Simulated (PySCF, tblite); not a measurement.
# C5H6AlClO: geometry, infrared bands and NMR shifts

Aim: predict the infrared bands and NMR shifts of C5H6AlClO (`[Cl][AlH][CH]1C=COC=C1`).

The runs use tblite 0.8.0 and PySCF 2.14.0, with density-fitted response routines of our own; the level of theory stands in each step. All values are computed, except where a source is named. Atoms are numbered from 0 throughout.

### Step 1. The starting structure

14 atoms, charge 0, multiplicity 1; geometry from: force field or distance geometry start.

Bonds of the start (Å): Cl0–Al1 2.21, Al1–C2 1.99, C2–C3 1.49, C3–C4 1.35, C4–O5 1.40, O5–C6 1.40, C6–C7 1.33, C7–C2 1.52, Al1–H8 1.60, C2–H9 1.11, C3–H10 1.09, C4–H11 1.08, C6–H12 1.09, C7–H13 1.08.

### Step 2. Geometry optimisation with GFN2-xTB

What the job is given:

```
{"job": {"kind": "relax", "xc": "GFN2-xTB", "basis": "xTB"}, "charge": 0, "multiplicity": 1}
Cl     2.204000     2.093700     1.359700
Al     2.030800     0.851600    -0.464900
C      0.316700    -0.099300    -0.803700
C      0.198800    -1.274700     0.110300
C     -0.777100    -1.376000     1.032500
O     -1.758000    -0.379400     1.123400
C     -1.770700     0.731700     0.268400
C     -0.821400     0.892000    -0.653900
H      3.374900     0.119300    -0.947600
H      0.321100    -0.463600    -1.850200
H      0.935500    -2.073500     0.052700
H     -0.821200    -2.231700     1.689700
H     -2.568200     1.461400     0.377600
H     -0.865800     1.748100    -1.316200
```

The run is started by

```sh
OMP_NUM_THREADS=1 python probes_run.py task.json out
```

The driver reads the jobs from task.json and runs them one after another.

Output:

```text
step      E/eV     max force
  0    -637.81115    2.680
  1    -638.04311    1.963
  2    -638.28587    1.203
  3    -638.35676    1.110
  4    -638.41532    0.703
  5    -638.44635    0.554
  6    -638.46203    0.326
  7    -638.46770    0.256
  8    -638.47255    0.215
  9    -638.47627    0.146
 10    -638.47839    0.145
 11    -638.48022    0.113
 12    -638.48161    0.126
 13    -638.48256    0.099
 14    -638.48344    0.078
 15    -638.48446    0.088
 16    -638.48551    0.091
 17    -638.48651    0.104
 18    -638.48753    0.079
 19    -638.48868    0.089
 20    -638.48986    0.089
 21    -638.49080    0.069
 22    -638.49156    0.081
 23    -638.49240    0.100
 24    -638.49359    0.120
 25    -638.49513    0.121
 26    -638.49684    0.098
 27    -638.49839    0.088
 28    -638.49961    0.093
 29    -638.50066    0.092
 30    -638.50167    0.088
 31    -638.50263    0.074
 32    -638.50358    0.091
 33    -638.50455    0.081
 34    -638.50540    0.075
 35    -638.50605    0.058
 36    -638.50656    0.060
 37    -638.50697    0.048
 38    -638.50730    0.039
 39    -638.50755    0.032
 40    -638.50772    0.031
 41    -638.50784    0.027
 42    -638.50792    0.018
 43    -638.50796    0.015
 44    -638.50800    0.016
 45    -638.50804    0.021
 46    -638.50811    0.024
 47    -638.50822    0.035
 48    -638.50838    0.037
 49    -638.50856    0.038
 50    -638.50874    0.039
 51    -638.50895    0.037
 52    -638.50925    0.043
 53    -638.50967    0.052
 54    -638.51012    0.048
 55    -638.51046    0.040
 56    -638.51068    0.044
 57    -638.51087    0.045
 58    -638.51110    0.055
 59    -638.51136    0.052
 60    -638.51156    0.031
 61    -638.51168    0.027
 62    -638.51177    0.026
 63    -638.51187    0.027
 64    -638.51197    0.028
 65    -638.51204    0.024
 66    -638.51210    0.018
 67    -638.51215    0.017
 68    -638.51217    0.010
 69    -638.51218    0.006
```

Relaxation path: (not every step is listed)

```tsv
step	energy from step 0 (eV)	largest force (eV/Å)
0	0.0000	2.6805
1	-0.2320	1.9629
2	-0.4747	1.2027
3	-0.5456	1.1104
4	-0.6042	0.7027
5	-0.6352	0.5544
6	-0.6509	0.3263
7	-0.6566	0.2557
8	-0.6614	0.2154
13	-0.6714	0.0990
18	-0.6764	0.0795
23	-0.6812	0.0996
28	-0.6885	0.0931
33	-0.6934	0.0812
38	-0.6961	0.0391
43	-0.6968	0.0147
48	-0.6972	0.0366
53	-0.6985	0.0520
58	-0.7000	0.0549
63	-0.7007	0.0274
64	-0.7008	0.0276
65	-0.7009	0.0244
66	-0.7010	0.0181
67	-0.7010	0.0172
68	-0.7010	0.0102
69	-0.7010	0.0059
```

Close pairs (by a distance rule), those that changed most:

```tsv
bond	before (Å)	after (Å)	change (Å)
Cl0–Al1	2.214	2.020	-0.194
Al1–H8	1.605	1.539	-0.066
Al1–C2	1.989	2.047	+0.058
O5–C6	1.402	1.369	-0.033
C4–O5	1.401	1.375	-0.027
C3–C4	1.347	1.324	-0.023
C2–C3	1.494	1.506	+0.013
C3–H10	1.088	1.079	-0.009
```

The end geometry stands in the next job.

### Step 3. Vibrational analysis with GFN2-xTB

What the job is given:

```
{"job": {"kind": "ir", "xc": "GFN2-xTB", "basis": "xTB"}, "charge": 0, "multiplicity": 1}
Cl     2.206421     2.350757     1.070376
Al     2.126136     0.847983    -0.276546
C      0.404292    -0.152074    -0.750820
C      0.085861    -1.367643     0.079511
C     -0.877918    -1.376845     0.986765
O     -1.720818    -0.323972     1.253049
C     -1.661206     0.697076     0.342394
C     -0.741324     0.818659    -0.604649
H      3.411966     0.433237    -1.013814
H      0.495169    -0.466430    -1.806171
H      0.676461    -2.257057    -0.077496
H     -1.120590    -2.230163     1.601797
H     -2.483384     1.384309     0.476463
H     -0.801744     1.641690    -1.303025
```

Output:

```text
mode    cm-1     km/mol
  1       5.9      0.48
  2      31.6      0.52
  3      73.7      0.67
  4     105.3      1.99
  5     234.5     13.80
  6     369.2     10.55
  7     382.8      1.89
  8     415.5     57.75
  9     508.9     65.26
 10     530.4     93.62
 11     559.1     24.79
 12     598.2      0.73
 13     666.1    346.74
 14     760.7     11.19
 15     777.9      0.37
 16     862.5      0.61
 17     867.9      0.26
 18     916.5     43.00
 19     924.9     57.03
 20     959.5     56.28
 21     996.8     23.51
 22    1052.0     50.67
 23    1069.2     25.77
 24    1196.3      1.74
 25    1196.8     15.86
 26    1246.9     25.54
 27    1277.4      0.74
 28    1327.3     62.87
 29    1683.3     61.66
 30    1729.6    110.30
 31    1808.6    379.81
 32    2781.3     42.61
 33    3055.9     14.29
 34    3079.1      8.43
 35    3085.0     20.92
 36    3093.0     46.65
```

Which atoms move in the most intense modes:

```tsv
cm⁻¹	km/mol	atoms
416	57.8	H8 41 %, Al1 16 %, C7 16 %, C6 12 %
509	65.3	H8 22 %, C2 17 %, O5 14 %, C3 11 %
530	93.6	C2 16 %, H8 14 %, O5 13 %, C3 11 %
666	346.7	Al1 37 %, H8 22 %, C2 15 %
1327	62.9	H11 19 %, H12 18 %, H10 13 %, H13 13 %
1683	61.7	C6 31 %, C7 31 %, C3 17 %, C4 17 %
1730	110.3	C4 31 %, C3 30 %, C6 16 %, C7 16 %
1809	379.8	H8 96 %
```

### Step 4. NMR shieldings: PBE0/pcSseg-1

The job, as its differences from that of step 3:

```diff
@@ -1,2 +1,2 @@
-{"job": {"kind": "ir", "xc": "GFN2-xTB", "basis": "xTB"}, "charge": 0, "multiplicity": 1}
+{"job": {"kind": "nmr", "xc": "PBE0", "basis": "pcSseg-1"}, "charge": 0, "multiplicity": 1}
 Cl     2.206421     2.350757     1.070376
```

Level: GIAO PBE0/pcSseg-1 NMR shielding, non-relativistic, gas phase.

Output:

```text
coarse grid: 13488 points
cycle   1  E = -971.2437278764  dE =  1.196e+00  |g| = 5.403e-01  |ddm| = 3.590e+00
cycle   2  E = -971.2217446453  dE =  2.198e-02  |g| = 6.585e-01  |ddm| = 1.106e+00
cycle   3  E = -971.3101776797  dE = -8.843e-02  |g| = 8.743e-02  |ddm| = 6.301e-01
cycle   4  E = -971.3112386214  dE = -1.061e-03  |g| = 4.123e-02  |ddm| = 8.434e-02
cycle   5  E = -971.3115485158  dE = -3.099e-04  |g| = 1.398e-02  |ddm| = 4.366e-02
cycle   6  E = -971.3115876473  dE = -3.913e-05  |g| = 6.192e-03  |ddm| = 1.817e-02
cycle   7  E = -971.3115979004  dE = -1.025e-05  |g| = 6.114e-04  |ddm| = 6.876e-03
cycle   8  E = -971.3115979894  dE = -8.904e-08  |g| = 1.332e-04  |ddm| = 7.380e-04
final grid: 123120 points
cycle   9  E = -971.3682962716  dE = -2.498e-05  |g| = 1.087e-02  |ddm| = 2.618e-02
cycle  10  E = -971.3682600397  dE =  3.623e-05  |g| = 1.741e-02  |ddm| = 1.968e-02
cycle  11  E = -971.3683170443  dE = -5.700e-05  |g| = 2.469e-03  |ddm| = 1.396e-02
cycle  12  E = -971.3683185479  dE = -1.504e-06  |g| = 4.860e-04  |ddm| = 2.770e-03
cycle  13  E = -971.3683186013  dE = -5.339e-08  |g| = 1.358e-04  |ddm| = 5.006e-04
cycle  14  E = -971.3683186057  dE = -4.369e-09  |g| = 2.843e-05  |ddm| = 1.397e-04
cycle  15  E = -971.3683186058  dE = -1.746e-10  |g| = 6.990e-06  |ddm| = 3.129e-05
converged SCF energy = -971.3683186058

GIAO shielding tensors (ppm)
atom      isotropic    diamagn.    paramagn.     s11        s22        s33       span
  0 Cl     902.295    1149.031    -246.736    684.976    980.094   1041.814    356.837
  1 Al     351.771     794.985    -443.214    333.552    350.942    370.819     37.266
  2 C      154.252     246.826     -92.574    136.167    143.969    182.621     46.454
  3 C       81.215     256.427    -175.211    -13.326     96.978    159.993    173.320
  4 C       39.199     248.804    -209.605    -58.691     67.544    108.744    167.435
  5 O      181.225     395.685    -214.460     71.768    128.921    342.987    271.218
  6 C       39.901     249.185    -209.284    -58.727     67.647    110.781    169.508
  7 C       79.290     258.645    -179.355    -17.118     94.361    160.628    177.746
  8 H       26.818      28.105      -1.287     22.870     24.979     32.605      9.735
  9 H       29.198      30.397      -1.199     26.420     27.546     33.629      7.209
 10 H       27.087      31.103      -4.016     25.091     27.716     28.456      3.365
 11 H       25.675      29.101      -3.426     23.379     25.585     28.062      4.683
 12 H       25.618      29.363      -3.746     23.484     25.173     28.195      4.711
 13 H       27.142      31.811      -4.669     25.193     27.464     28.770      3.576
```

It took 94 s on 1 thread of Intel Xeon at 2.50GHz, shared host; peak memory 0.79 GiB.

Shifts follow as δ = σ(reference) − σ, with reference shieldings (ppm) from runs at the same level and on the same kind of geometry: ¹H TMS 31.72, ¹³C TMS 186.9, ¹⁷O H2O 336.1, ²⁷Al AlH4- 490.0, ³⁵Cl HCl 950. The references are single molecules in the gas phase, so shifts against H2O, NH3, PH3, H3PO4 or CFCl3 are not on the usual liquid scales and can be off by tens of ppm. Shifts against hydride references such as AlH4− lie on their own scale. Atoms listed in one row are averaged.

```tsv
atoms	environment	σ (ppm)	δ (ppm)
C4, C6	alkene carbon bearing oxygen	39.5	147.4
C3, C7	β carbon of an enol-ether or enamine type C=C	80.3	106.7
C2	allylic sp3 CH bonded to Al	154.3	32.7
H11, H12	hydrogen on an alkene carbon bearing oxygen	25.65	6.07
H8	hydrogen on an aluminium bonded to C, Cl	26.82	4.90
H10, H13	hydrogen on a β carbon of an enol-ether or enamine type C=C	27.11	4.60
H9	hydrogen on an allylic sp3 CH bonded to Al	29.20	2.52
Cl0	chlorine bonded to Al	902	47
Al1	aluminium bonded to C, Cl, H	351.8	138.2
O5	ether oxygen	181.2	154.9
```

Charges from the same density, by scheme (e):

```tsv
atoms	Mulliken	IAO	Hirshfeld	ESP fit
Cl0	-0.33	-0.33	-0.18	-0.28
Al1	0.90	0.89	0.51	0.71
C2	-0.47	-0.44	-0.16	0.22
C3, C7	-0.24	-0.22	-0.09	-0.34
C4, C6	0.21	0.03	0.01	-0.01
O5	-0.44	-0.31	-0.10	-0.21
```

Mayer bond orders: Cl0–Al1 1.05, Al1–C2 0.78, C2–C3 1.01, C3–C4 1.85, C4–O5 0.98, O5–C6 0.98, C6–C7 1.86, C7–C2 0.99.

Ring of atoms C2, C3, C4, O5, C6, C7: NICS(0) 6.1, NICS(1) 3.3, NICS(1)zz 13.1 ppm (means of both faces).

### Step 5. Results

| quantity | value |
| --- | --- |
| strongest single infrared mode (GFN2-xTB) | 1809 cm⁻¹, 380 km/mol |
| zero-point energy (GFN2-xTB) | 57.5 kcal/mol |
| ¹³C shifts against TMS (PBE0/pcSseg-1, means over atoms taken as alike) | 147.4, 106.7, 32.7 ppm |
| ¹H shifts against TMS (PBE0/pcSseg-1, means over atoms taken as alike) | 6.07, 4.90, 4.60, 2.52 ppm |
| ³⁵Cl shifts against HCl (PBE0/pcSseg-1) | 47 ppm |
| ²⁷Al shifts against AlH4- (PBE0/pcSseg-1) | 138.2 ppm |
| ¹⁷O shifts against H2O (PBE0/pcSseg-1) | 154.9 ppm |

The optimisation took 69 steps and gained 0.701 eV; among the close pairs (by a distance rule), Cl0–Al1 changed most, from 2.214 to 2.020 Å. No mode is imaginary among the 36: a minimum at this level. The strongest single mode, at 1809 cm⁻¹, moves mainly H8. GFN2-xTB is a fitted tight-binding method: band positions and strengths are rough. Its intensities can rank the bands wrongly. The most deshielded carbon is C4, C6 (mean) (alkene carbon bearing oxygen), at 147.4 ppm: an sp2 carbon further deshielded by the attached heteroatom. H11, H12 (mean) (hydrogen on an alkene carbon bearing oxygen) lies farthest downfield among hydrogen, at 6.07 ppm; attached to an sp2 carbon and in the plane of the double bond. At PBE0/pcSseg-1: Shielding is most anisotropic at Cl0 (span 357 ppm, paramagnetic term -247 ppm).
